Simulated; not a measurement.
**SiB5: from a guess to a relaxed structure**

Aim: relax a trial structure of SiB5 and see where it ends.

Program: an electronic-structure code. Level of theory: DFT PBE, scalar-relativistic, plane waves, PAW. These are calculated values, not measurements.

## (1) Starting point

Symmetry: P-62m, No. 189, hexagonal system. The conventional cell has a = 4.366 Å, b = 4.366 Å, c = 3.955 Å, α = 90.00°, β = 90.00°, γ = 120.00°. Si (site symmetry -62m) has 12 B at 2.40 to 2.52 Å as nearest neighbours. B (site symmetry -6) is surrounded by 9 B at 2.49 to 2.52 Å and 3 Si at 2.52 Å. B (site symmetry m2m) is surrounded by 10 B at 2.36 to 2.61 Å and 2 Si at 2.40 Å.

Coordinates:

```xyz
6
Lattice="4.3660 0.0000 0.0000 -2.1830 3.7811 0.0000 0.0000 0.0000 3.9552" Properties=species:S:1:pos:R:3 pbc="T T T"
Si    0.0000    0.0000    1.9776
B     0.0000    2.5207    1.9776
B    -1.5030    2.6032    0.0000
B     3.0059    0.0000    0.0000
B     0.6800    1.1779    0.0000
B     2.1830    1.2604    1.9776
```

A structure generator made this guess: species swapped into a database cell of La5Mg (P-62m, No. 189), with B on the La sites and Si on the Mg sites. Lengths come from tabulated atomic sizes and are only a guess.

## (2) The guess as it stands, on a coarse mesh

Contents of input.yaml:

```yaml
crystal:
  lattice:
    - [4.36600692, 0.0, 0.0]
    - [-2.18300346, 3.78107291, 0.0]
    - [0.0, 0.0, 3.95519934]
  atoms:
    - { symbol: Si, position: [0.0, 0.0, 0.5] }
    - { symbol: B, position: [0.33333333, 0.66666667, 0.5] }
    - { symbol: B, position: [0.0, 0.68848425, 0.0] }
    - { symbol: B, position: [0.68848425, 0.0, 0.0] }
    - { symbol: B, position: [0.31151575, 0.31151575, 0.0] }
    - { symbol: B, position: [0.66666667, 0.33333333, 0.5] }
basis:
  ecutwfc: 420
kpoints:
  mp_grid: { grid: [6, 6, 4] }
hamiltonian:
  xc: pbe
scf:
  occupations: { method: gaussian, width: 0.1 }
  lower_state_search: "off"
output:
  forces: true
  stress: true
  eigenvalues: true
```

Started as:

```sh
$ dft run input.yaml --threads 1 --pin off --max-ram 2560MiB --backend cpu --events-out ev --progress --plain --runs-dir out
```

Standard output, shortened:

```text
Warning: RAYON_NUM_THREADS=1 ignored (pool sized by the plan → 1); use --threads N
[...]
Pseudopotentials: kind: paw
Pseudopotential: Si, paw, valence charge 4, recommended cutoff 420 eV (normal), Si.paw
Pseudopotential: B, paw, valence charge 3, recommended cutoff 420 eV (normal), B.paw
Functional definition: PBE
[...]
Crystal: 6 atoms, lattice volume = 65.293 Å³
Basis set: ecut = 420 eV, 1315 PW (Γ), exchange–correlation on 60×60×54 points (8 copies of the dense FFT grid, shifted against one another)
Bands: 16, of which v1, the nominal top of the filled ones, is band 10 counted from 1 (9 counted from 0)
Symmetry: 12 space group operations
Space group: P-62m (ITA 189), of the structure as read, at distance tolerance 4.0e-5 Å
[...]
--- Forces (eV/Å), atoms counted from 1 ---
  atom   1  Si    -0.00000000     0.00000000    -0.00000000
  atom   2  B     -0.00000000    -0.00000000    -0.00000000
  atom   3  B     -0.01646999     0.02852687     0.00000000
  atom   4  B      0.03293999    -0.00000000     0.00000000
  atom   5  B     -0.01646999    -0.02852687     0.00000000
  atom   6  B     -0.00000000     0.00000000    -0.00000000
[...]
--- Stress (GPa, compression-positive) ---
      -31.493617       0.000000       0.000000
        0.000000     -31.493617       0.000000
        0.000000       0.000000     -26.939040
  P = ⅓ Tr σ = -29.9754 GPa (-299.754 kbar)
--- Band table (eV; the first three rows and the last of 21) ---
  k-point 0: bands = ["-5.9798", "1.8695", "1.9584", "2.6988", "2.6988", "3.2390", "3.6744", "3.6755", "3.6755", "9.1615", "9.1615", "9.7507", "9.7507", "10.1462", "10.2492", "10.5635"]
[...]
```

Wall time 1.8 s (1 thread of Arm Neoverse V2, shared host); peak memory 0.3 GiB.

From the probe: pressure -30.0 GPa, largest force 0.03 eV/Å, gap on this mesh none (metal). A cheap, loose relaxation comes first.

## (3) Coarse relaxation

Changes to input.yaml since step 2:

```diff
@@ -25 +25,6 @@
   eigenvalues: true
+relax:
+  adjacent_minimum: "off"
+  f_tol: 0.04
+  max_steps: 70
+  cell: { stress_tol: 0.4 }
```

Started as:

```sh
$ dft run input.yaml --threads 1 --pin off --max-ram 2560MiB --backend cpu --events-out ev --progress --plain --runs-dir out
```

Standard output:

```text
Warning: RAYON_NUM_THREADS=1 ignored (pool sized by the plan → 1); use --threads N
Engine: dft, aarch64-unknown-linux-gnu
Pseudopotentials: kind: paw
Pseudopotential: Si, paw, valence charge 4, recommended cutoff 420 eV (normal), Si.paw
Pseudopotential: B, paw, valence charge 3, recommended cutoff 420 eV (normal), B.paw
Functional definition: PBE
  parameter kappa = 0.804
  parameter beta = 0.06672455060314922
  exchange = pbe_x(kappa = kappa, mu = beta*pi^2/3)
  correlation = pbe_c(beta = beta)
Crystal: 6 atoms, lattice volume = 65.293 Å³
Basis set: ecut = 420 eV, 1315 PW (Γ), exchange–correlation on 60×60×54 points (8 copies of the dense FFT grid, shifted against one another)
Bands: 16, of which v1, the nominal top of the filled ones, is band 10 counted from 1 (9 counted from 0)
Symmetry: 12 space group operations
Space group: P-62m (ITA 189), of the structure as read, at distance tolerance 4.0e-5 Å
k-points: 21 of 144 (time reversal used)
Non-local potential: Si, projectors of the file, l = 0: 2, l = 1: 2, l = 2: 2
Non-local potential: B, projectors of the file, l = 0: 2, l = 1: 2, l = 2: 1
PAW form: soft (Blöchl's): semilocal exchange-correlation on the pseudo side does not see the compensation charge
PAW one-centre angular grid: Si, 110 points (default); XC on 64 Gauss nodes
PAW one-centre angular grid: B, 110 points (default); XC on 64 Gauss nodes
Initial density: superposition of atomic densities (neutral atoms: chi_scale 0, normalization atom), corrected by the library's trained network
Initial wavefunctions: pseudopotential atomic-orbital guess
Functional: x = pbe(κ = 0.804, μ = 0.2195149727645171), c = pbe(β = 0.06672455060314922)
SCF iter   1: F=—  HF=-1402.790658 eV  |F-HF|=—  |Δ(HF+E_count)|=         —  Δρ=2.35e-3  dr2=2.66e-3  ethr=1.77e-3  ⟨swp⟩=4.6  Hψ=1691  notcnv=0
preconditioner: auto → none  [metal: Δε(μ)=0.024 eV  Ē_g=7.747 eV  σ=0.100 eV  W_gap=0.13  n_scr=8 (ndim 8)  ℏωp=20.0 eV  f_vac=0.000  D(μ)=3.13/eV (n_scr^D=26)  sad-step TF]
SCF iter   2: F=—  HF=-1402.791190 eV  |F-HF|=—  |Δ(HF+E_count)|=   5.32e-4  Δρ=1.36e-3  dr2=7.84e-4  ethr=1.40e-5  ⟨swp⟩=2.0  Hψ=565  notcnv=0
SCF iter   3: F=—  HF=-1402.791404 eV  |F-HF|=—  |Δ(HF+E_count)|=   2.14e-4  Δρ=3.70e-4  dr2=2.65e-4  ethr=4.12e-6  ⟨swp⟩=2.0  Hψ=501  notcnv=0
SCF iter   4: F=—  HF=-1402.791334 eV  |F-HF|=—  |Δ(HF+E_count)|=   7.00e-5  Δρ=8.94e-5  dr2=1.07e-5  ethr=1.39e-6  ⟨swp⟩=2.5  Hψ=484  notcnv=0
SCF iter   5: F=—  HF=-1402.791327 eV  |F-HF|=—  |Δ(HF+E_count)|=   6.48e-6  Δρ=4.79e-5  dr2=2.66e-6  ethr=5.64e-8  ⟨swp⟩=2.0  Hψ=480  notcnv=0
SCF iter   6: F=-1402.791327 eV  HF=-1402.791327 eV  |F-HF|=6.69e-8  |Δ(HF+E_count)|=   4.89e-8  Δρ=1.47e-5  dr2=7.87e-8  ethr=5.26e-10  ⟨swp⟩=5.0  Hψ=1444  notcnv=0
SCF 1 converged in 6 iterations: F = -1402.791327 eV  dr2 = 7.87e-8
relax step   1: F+E_penalty+E_count = -1402.79132730 eV  Δ(F+E_penalty+E_count) = +0.000e0 eV  max|allowed force component| = 3.294e-2 eV/Å  Δτ_max = 0.0000 Å  P = -29.975 GPa  Ω = 65.293 Å³  (6 SCF iters, dr2 threshold 1.00e-7 eV, accepted)
Crystal: 6 atoms, lattice volume = 56.849 Å³
Basis set: ecut = 420 eV, 1147 PW (Γ), exchange–correlation on 60×60×54 points (8 copies of the dense FFT grid, shifted against one another)
Initial density: handed on by an earlier stage of this run
Initial wavefunctions: those handed on with the density
iter 1 solved again at ethr=9.08e-5 eV; its pass at ethr=3.10e-3 eV (dr2=1.72e-2 eV) is discarded
SCF iter   1: F=—  HF=-1404.312756 eV  |F-HF|=—  |Δ(HF+E_count)|=         —  Δρ=5.15e-3  dr2=1.72e-2  ethr=9.08e-5  ⟨swp⟩=1.0  Hψ=2419  notcnv=0
preconditioner: auto → none  [metal: Δε(μ)=0.080 eV  Ē_g=8.578 eV  σ=0.100 eV  W_gap=0.42  n_scr=8 (ndim 8)  ℏωp=21.5 eV  f_vac=0.000  D(μ)=3.04/eV (n_scr^D=26)]
SCF iter   2: F=—  HF=-1404.306025 eV  |F-HF|=—  |Δ(HF+E_count)|=   6.73e-3  Δρ=1.92e-3  dr2=1.98e-3  ethr=9.04e-5  ⟨swp⟩=2.8  Hψ=560  notcnv=0
SCF iter   3: F=—  HF=-1404.305551 eV  |F-HF|=—  |Δ(HF+E_count)|=   4.74e-4  Δρ=1.01e-3  dr2=1.38e-3  ethr=1.04e-5  ⟨swp⟩=2.0  Hψ=496  notcnv=0
SCF iter   4: F=—  HF=-1404.305188 eV  |F-HF|=—  |Δ(HF+E_count)|=   3.63e-4  Δρ=2.86e-4  dr2=4.22e-5  ethr=7.28e-6  ⟨swp⟩=2.1  Hψ=468  notcnv=0
SCF iter   5: F=—  HF=-1404.305172 eV  |F-HF|=—  |Δ(HF+E_count)|=   1.52e-5  Δρ=6.04e-5  dr2=2.59e-6  ethr=2.22e-7  ⟨swp⟩=2.5  Hψ=525  notcnv=0
SCF iter   6: F=-1404.305172 eV  HF=-1404.305172 eV  |F-HF|=2.33e-8  |Δ(HF+E_count)|=   6.81e-7  Δρ=1.98e-5  dr2=1.39e-7  ethr=3.16e-9  ⟨swp⟩=5.2  Hψ=1532  notcnv=0
SCF 2 converged in 6 iterations: F = -1404.305172 eV  dr2 = 1.39e-7
relax step   2: F+E_penalty+E_count = -1404.30517163 eV  Δ(F+E_penalty+E_count) = -1.514e0 eV  max|allowed force component| = 1.215e-1 eV/Å  Δτ_max = 0.0240 Å  P = -25.523 GPa  Ω = 56.849 Å³  energy of the carried Pulay correction = +6.965e-3 eV  (6 SCF iters, dr2 threshold 6.00e-7 eV, accepted)
Crystal: 6 atoms, lattice volume = 49.167 Å³
Basis set: ecut = 420 eV, 961 PW (Γ), exchange–correlation on 60×60×54 points (8 copies of the dense FFT grid, shifted against one another)
iter 1 solved again at ethr=1.07e-4 eV; its pass at ethr=3.10e-3 eV (dr2=2.03e-2 eV) is discarded
SCF iter   1: F=—  HF=-1405.369207 eV  |F-HF|=—  |Δ(HF+E_count)|=         —  Δρ=6.69e-3  dr2=2.06e-2  ethr=1.07e-4  ⟨swp⟩=1.0  Hψ=2463  notcnv=0
preconditioner: auto → none  [metal: Δε(μ)=0.092 eV  Ē_g=9.600 eV  σ=0.100 eV  W_gap=0.48  n_scr=8 (ndim 8)  ℏωp=23.1 eV  f_vac=0.000  D(μ)=3.48/eV (n_scr^D=28)]
SCF iter   2: F=—  HF=-1405.360324 eV  |F-HF|=—  |Δ(HF+E_count)|=   8.88e-3  Δρ=2.57e-3  dr2=2.30e-3  ethr=1.07e-4  ⟨swp⟩=2.2  Hψ=513  notcnv=0
SCF iter   3: F=—  HF=-1405.359372 eV  |F-HF|=—  |Δ(HF+E_count)|=   9.52e-4  Δρ=1.05e-3  dr2=1.23e-3  ethr=1.21e-5  ⟨swp⟩=2.0  Hψ=501  notcnv=0
SCF iter   4: F=—  HF=-1405.359057 eV  |F-HF|=—  |Δ(HF+E_count)|=   3.16e-4  Δρ=3.52e-4  dr2=1.00e-4  ethr=6.49e-6  ⟨swp⟩=2.0  Hψ=485  notcnv=0
SCF iter   5: F=—  HF=-1405.359032 eV  |F-HF|=—  |Δ(HF+E_count)|=   2.45e-5  Δρ=8.24e-5  dr2=2.67e-6  ethr=5.26e-7  ⟨swp⟩=2.4  Hψ=489  notcnv=0
SCF iter   6: F=-1405.359031 eV  HF=-1405.359031 eV  |F-HF|=2.38e-8  |Δ(HF+E_count)|=   8.24e-7  Δρ=2.55e-5  dr2=1.63e-7  ethr=3.16e-9  ⟨swp⟩=5.5  Hψ=1560  notcnv=0
SCF 3 converged in 6 iterations: F = -1405.359031 eV  dr2 = 1.63e-7
relax step   3: F+E_penalty+E_count = -1405.35903119 eV  Δ(F+E_penalty+E_count) = -1.054e0 eV  max|allowed force component| = 2.730e-1 eV/Å  Δτ_max = 0.0270 Å  P = -14.799 GPa  Ω = 49.167 Å³  energy of the carried Pulay correction = +1.419e-2 eV  (6 SCF iters, dr2 threshold 6.00e-7 eV, accepted)
[... from here on, the SCF cycles and remarks between the steps are left out ...]
relax step   4: F+E_penalty+E_count = -1405.97163765 eV  Δ(F+E_penalty+E_count) = -6.126e-1 eV  max|allowed force component| = 5.010e-1 eV/Å  Δτ_max = 0.0535 Å  P = +1.170 GPa  Ω = 43.474 Å³  energy of the carried Pulay correction = +2.030e-2 eV  (6 SCF iters, dr2 threshold 6.00e-7 eV, accepted)
relax step   5: F+E_penalty+E_count = -1406.48180972 eV  Δ(F+E_penalty+E_count) = -5.102e-1 eV  max|allowed force component| = 5.438e-2 eV/Å  Δτ_max = 0.0606 Å  P = +22.190 GPa  Ω = 40.195 Å³  energy of the carried Pulay correction = +2.432e-2 eV  (6 SCF iters, dr2 threshold 6.00e-7 eV, accepted)
relax step   6: F+E_penalty+E_count = -1406.81070976 eV  Δ(F+E_penalty+E_count) = -3.289e-1 eV  max|allowed force component| = 3.100e-2 eV/Å  Δτ_max = 0.0043 Å  P = +3.070 GPa  Ω = 43.706 Å³  energy of the carried Pulay correction = +2.047e-2 eV  (6 SCF iters, dr2 threshold 6.00e-7 eV, accepted)
relax step   7: F+E_penalty+E_count = -1406.87094527 eV  Δ(F+E_penalty+E_count) = -6.024e-2 eV  max|allowed force component| = 9.595e-2 eV/Å  Δτ_max = 0.0160 Å  P = -1.545 GPa  Ω = 45.171 Å³  energy of the carried Pulay correction = +1.904e-2 eV  (6 SCF iters, dr2 threshold 6.00e-7 eV, accepted)
relax step   8: F+E_penalty+E_count = -1406.87876602 eV  Δ(F+E_penalty+E_count) = -7.821e-3 eV  max|allowed force component| = 8.684e-2 eV/Å  Δτ_max = 0.0182 Å  P = -0.530 GPa  Ω = 45.064 Å³  energy of the carried Pulay correction = +1.918e-2 eV  (6 SCF iters, dr2 threshold 6.00e-7 eV, accepted)
relax step   9: F+E_penalty+E_count = -1406.94562187 eV  Δ(F+E_penalty+E_count) = -6.686e-2 eV  max|allowed force component| = 1.461e-1 eV/Å  Δτ_max = 0.1176 Å  P = +3.203 GPa  Ω = 45.261 Å³  energy of the carried Pulay correction = +1.916e-2 eV  (6 SCF iters, dr2 threshold 6.00e-7 eV, accepted)
relax step  10: F+E_penalty+E_count = -1406.93064444 eV  Δ(F+E_penalty+E_count) = +1.498e-2 eV  max|allowed force component| = 6.383e-1 eV/Å  Δτ_max = 0.0653 Å  P = +5.034 GPa  Ω = 46.183 Å³  energy of the carried Pulay correction = +1.842e-2 eV  (6 SCF iters, dr2 threshold 6.00e-7 eV, rejected (line search))
relax step  11: F+E_penalty+E_count = -1406.98746848 eV  Δ(F+E_penalty+E_count) = -4.185e-2 eV  max|allowed force component| = 6.427e-2 eV/Å  Δτ_max = 0.0066 Å  P = +0.563 GPa  Ω = 46.161 Å³  energy of the carried Pulay correction = +1.831e-2 eV  (7 SCF iters, accepted)
relax step  12: F+E_penalty+E_count = -1406.98490381 eV  Δ(F+E_penalty+E_count) = +2.565e-3 eV  max|allowed force component| = 6.292e-2 eV/Å  Δτ_max = 0.0046 Å  P = -0.086 GPa  Ω = 46.759 Å³  energy of the carried Pulay correction = +1.779e-2 eV  (6 SCF iters, dr2 threshold 6.00e-7 eV, rejected (line search))
relax step  13: F+E_penalty+E_count = -1406.99309612 eV  Δ(F+E_penalty+E_count) = -5.628e-3 eV  max|allowed force component| = 1.070e-2 eV/Å  Δτ_max = 0.0002 Å  P = +0.214 GPa  Ω = 46.473 Å³  energy of the carried Pulay correction = +1.804e-2 eV  (6 SCF iters, accepted)
relax step  14: F+E_penalty+E_count = -1406.99328931 eV  Δ(F+E_penalty+E_count) = -1.932e-4 eV  max|allowed force component| = 2.025e-3 eV/Å  Δτ_max = 0.0051 Å  P = +0.054 GPa  Ω = 46.467 Å³  energy of the carried Pulay correction = +1.803e-2 eV  (6 SCF iters, dr2 threshold 4.94e-7 eV, accepted)
Basis set: ecut = 420 eV, 909 PW (Γ), exchange–correlation on 48×48×60 points (8 copies of the dense FFT grid, shifted against one another)
Initial wavefunctions: pseudopotential atomic-orbital guess (no wavefunctions were taken with the density)
iter 1 solved again at ethr=5.13e-7 eV; its pass at ethr=3.10e-3 eV (dr2=9.75e-5 eV) is discarded
SCF iter   1: F=—  HF=-1406.995047 eV  |F-HF|=—  |Δ(HF+E_count)|=         —  Δρ=3.85e-4  dr2=6.75e-6  ethr=5.13e-7  ⟨swp⟩=2.9  Hψ=2627  notcnv=0
preconditioner: auto → none  [metal: Δε(μ)=0.032 eV  Ē_g=10.505 eV  σ=0.100 eV  W_gap=0.18  n_scr=8 (ndim 8)  ℏωp=23.7 eV  f_vac=0.000  D(μ)=1.18/eV (n_scr^D=8)]
SCF iter   2: F=—  HF=-1406.995117 eV  |F-HF|=—  |Δ(HF+E_count)|=   7.02e-5  Δρ=1.97e-4  dr2=1.80e-6  ethr=3.55e-8  ⟨swp⟩=2.0  Hψ=527  notcnv=0
SCF iter   3: F=—  HF=-1406.995127 eV  |F-HF|=—  |Δ(HF+E_count)|=   9.64e-6  Δρ=3.18e-6  dr2=6.18e-9  ethr=9.47e-9  ⟨swp⟩=2.0  Hψ=538  notcnv=0
iter 4 did not close the SCF: its close was put off for the readings that it lacked (scf_convergence_deferred on its scf_iter line)
SCF iter   4: F=-1406.995127 eV  HF=-1406.995127 eV  |F-HF|=2.92e-10  |Δ(HF+E_count)|=  6.77e-10  Δρ=1.32e-6  dr2=1.49e-10  ethr=3.25e-11  ⟨swp⟩=2.7  Hψ=533  notcnv=0
iter 5 did not close the SCF: its close was put off for the readings that it lacked (scf_convergence_deferred on its scf_iter line)
SCF iter   5: F=-1406.995127 eV  HF=-1406.995127 eV  |F-HF|=6.82e-13  |Δ(HF+E_count)|=  3.07e-10  Δρ=1.79e-7  dr2=8.16e-12  ethr=1.00e-12  ⟨swp⟩=2.0  Hψ=516  notcnv=0
SCF iter   6: F=-1406.995127 eV  HF=-1406.995127 eV  |F-HF|=2.27e-13  |Δ(HF+E_count)|=  3.18e-12  Δρ=2.43e-8  dr2=2.61e-13  ethr=1.00e-12  ⟨swp⟩=1.1  Hψ=771  notcnv=0
SCF 15 converged in 6 iterations: F = -1406.995127 eV  dr2 = 2.61e-13
relax step  15: F+E_penalty+E_count = -1406.99512678 eV  Δ(F+E_penalty+E_count) = -1.837e-3 eV  max|allowed force component| = 6.098e-5 eV/Å  Δτ_max = 0.0000 Å  P = +0.077 GPa  Ω = 46.467 Å³  stress off target by 3.37e-1 GPa  SCF on the basis re-selected at this cell (its energy is not comparable with the rows above)  (6 SCF iters)
basis re-selected at this cell: Δ(F+E_penalty+E_count) = -1.837e-3 eV, ΔP = +0.023 GPa vs the last step (what re-selecting the basis moved, of the pressure what is left beyond the Pulay correction that the steps carried, after the strain that the cell walked since its last selection, with what the two solves' SCF thresholds leave and, on support functions, any second-order correction that the steps lacked; it is no measure of the basis error at this ecutwfc). The dense FFT grid was sized anew with the basis: this SCF ran on 24×24×30 points, the steps before it on 30×30×27, so part of this shift can come from that change (see relax.cell in the input reference). This SCF's stress stands 3.37e-1 GPa from its target on what of the cell is left free (relax.cell.stress_tol is 4.00e-1 GPa) and its largest allowed force component is 6.10e-5 eV/Å (relax.f_tol is 4.00e-2 eV/Å): within both
SCF converged after 6 iterations
Free energy (F): -1406.995127 eV
Harris-Foulkes:  -1406.995127 eV  (|F-HF|=2.27e-13)
Internal energy: -1406.989210 eV  (E = F + TS)
E sigma→0 (E₀):  -1406.992168 eV
Entropy (-TS):   -0.005917 eV (-0.986 meV/atom)
Fermi energy:    11.806146 eV
--- Per-component energies (eV) ---
  E_band       = 94.864139
  E_kinetic    = 276.930809
  E_local      = -33.045075  (includes V_loc(G=0)·N_el)
  E_nonlocal   = 85.177668
  E_hartree    = 9.193711
  E_xc         = -215.729480
  E_vxc        = -237.668703  (∫ρ·V_xc dr)
  E_paw        = -904.775375  (= ΣΔE_a)
  E_vpaw       = -14.917978  (= ΣTr[D̂ρ^β])
  E_aug_tail   = -0.000004  (compensation charges beyond the density's cutoff)
  E_ewald      = -624.741462
  E_smearing   = -0.005917  (= −TS)
  E_closure    = -0.000000  (closes the sum)
  Σ components = -1406.995127   (vs F -1406.995127, Δ=0.00e0)
--- Forces (eV/Å), atoms counted from 1 ---
  atom   1  Si    -0.00000000     0.00000000    -0.00000000
  atom   2  B     -0.00000000     0.00000000    -0.00000000
  atom   3  B      0.00003049    -0.00005281     0.00000000
  atom   4  B     -0.00006098     0.00000000    -0.00000000
  atom   5  B      0.00003049     0.00005281     0.00000000
  atom   6  B     -0.00000000    -0.00000000    -0.00000000
  max |Σ_I F_I| component: 2.59e-16 eV/Å
--- Stress (GPa, compression-positive) ---
       -0.052877       0.000000      -0.000000
       -0.000000      -0.052877      -0.000000
       -0.000000      -0.000000       0.337125
  P = ⅓ Tr σ = 0.0771 GPa (0.771 kbar)
--- Band table (eV; the first three rows and the last of 21) ---
  k-point 0: bands = ["-4.9145", "1.0094", "2.4592", "7.3475", "7.3475", "7.8686", "8.3546", "8.3546", "9.5672", "11.2140", "11.2140", "15.4118", "15.4118", "15.8390", "16.0369", "16.0508"]
  k-point 1: bands = ["-4.5191", "-1.1736", "5.3898", "7.5623", "7.5623", "7.9734", "8.5205", "8.5205", "9.6631", "10.4900", "10.4900", "13.7409", "14.2733", "14.2733", "14.4448", "16.2078"]
  k-point 2: bands = ["-3.6367", "-2.8427", "7.7919", "7.7919", "7.9790", "9.2215", "9.2215", "9.2700", "9.2700", "9.2783", "9.7707", "9.9891", "13.7525", "13.7525", "13.8081", "15.0613"]
  k-point 20: bands = ["0.5747", "0.8198", "1.0289", "1.0289", "1.8305", "1.8305", "11.8871", "13.0934", "13.0934", "13.6053", "13.6053", "13.7709", "15.4533", "15.4533", "16.2124", "16.2124"]
--- Relaxed structure (14 steps of the walk, 12 accepted, 1 SCFs on fresh bases) ---
  F+E_penalty+E_count = -1406.99512678 eV   max|allowed force component| = 6.098e-5 eV/Å   (the final SCF, on the basis selected at the relaxed cell)
  cell:  # Å, volume = 46.4670 Å³
    - [3.483380415575838, 6.751797924220171e-33, 6.7986385511449215e-18]
    - [-1.741690207787919, 3.0166959309338717, -3.3993192755724592e-18]
    - [6.158939091997285e-18, 1.560654832159938e-33, 4.421928749428158]
  atoms:
    - { symbol: Si, position: [-5.910429441486103e-19, -1.887735168307795e-19, 0.5] }
    - { symbol: B, position: [0.3333333333333333, 0.6666666666666666, 0.5] }
    - { symbol: B, position: [5.551115123125783e-17, 0.681790282423984, -6.836418354819178e-20] }
    - { symbol: B, position: [0.6817902824239839, -1.8877351683077946e-19, 1.3672836709638779e-19] }
    - { symbol: B, position: [0.31820971757601607, 0.31820971757601607, -6.836418354819178e-20] }
    - { symbol: B, position: [0.6666666666666666, 0.3333333333333333, 0.5] }
```

Wall time 37 s (1 thread of Arm Neoverse V2, shared host); peak memory 0.33 GiB.

Relaxation path:

```
step  energy from step 1 (eV/cell)  largest force component (eV/Å)  pressure (GPa)  volume (Å³)
   1                        0.0000                          0.0329          -29.98        65.29
   2                       -1.5138                          0.1215          -25.52        56.85
   3                       -2.5677                          0.2730          -14.80        49.17
   4                       -3.1803                          0.5010            1.17        43.47
   5                       -3.6905                          0.0544           22.19        40.20
   6                       -4.0194                          0.0310            3.07        43.71
   7                       -4.0796                          0.0960           -1.55        45.17
   8                       -4.0874                          0.0868           -0.53        45.06
   9                       -4.1543                          0.1461            3.20        45.26
  10                       -4.1393                          0.6383            5.03        46.18
  11                       -4.1961                          0.0643            0.56        46.16
  12                       -4.1936                          0.0629           -0.09        46.76
  13                       -4.2018                          0.0107            0.21        46.47
  14                       -4.2020                          0.0020            0.05        46.47
  15                       -4.2038                          0.0001            0.08        46.47
```

Step 1 is the start. Step 15 repeats the geometry before it on a plane-wave basis chosen anew for that cell, so its energy need not be comparable with the rows above. Steps 10, 12 were tried and not accepted.

|  | before | after | change |
| --- | --- | --- | --- |
| a (Å) | 4.366 | 3.483 | -20.2 % |
| b (Å) | 4.366 | 3.483 | -20.2 % |
| c (Å) | 3.955 | 4.422 | +11.8 % |
| volume (Å³/atom) | 10.88 | 7.74 | -28.8 % |
| shortest distance (Å) | 2.356 | 1.920 | -18.5 % |
| space group (0.01 Å) | P-62m | P-62m | same |

The run keeps the 12 symmetry operations of the start, so it could not have lowered the symmetry.

(Part 1 of 3 ends here.)
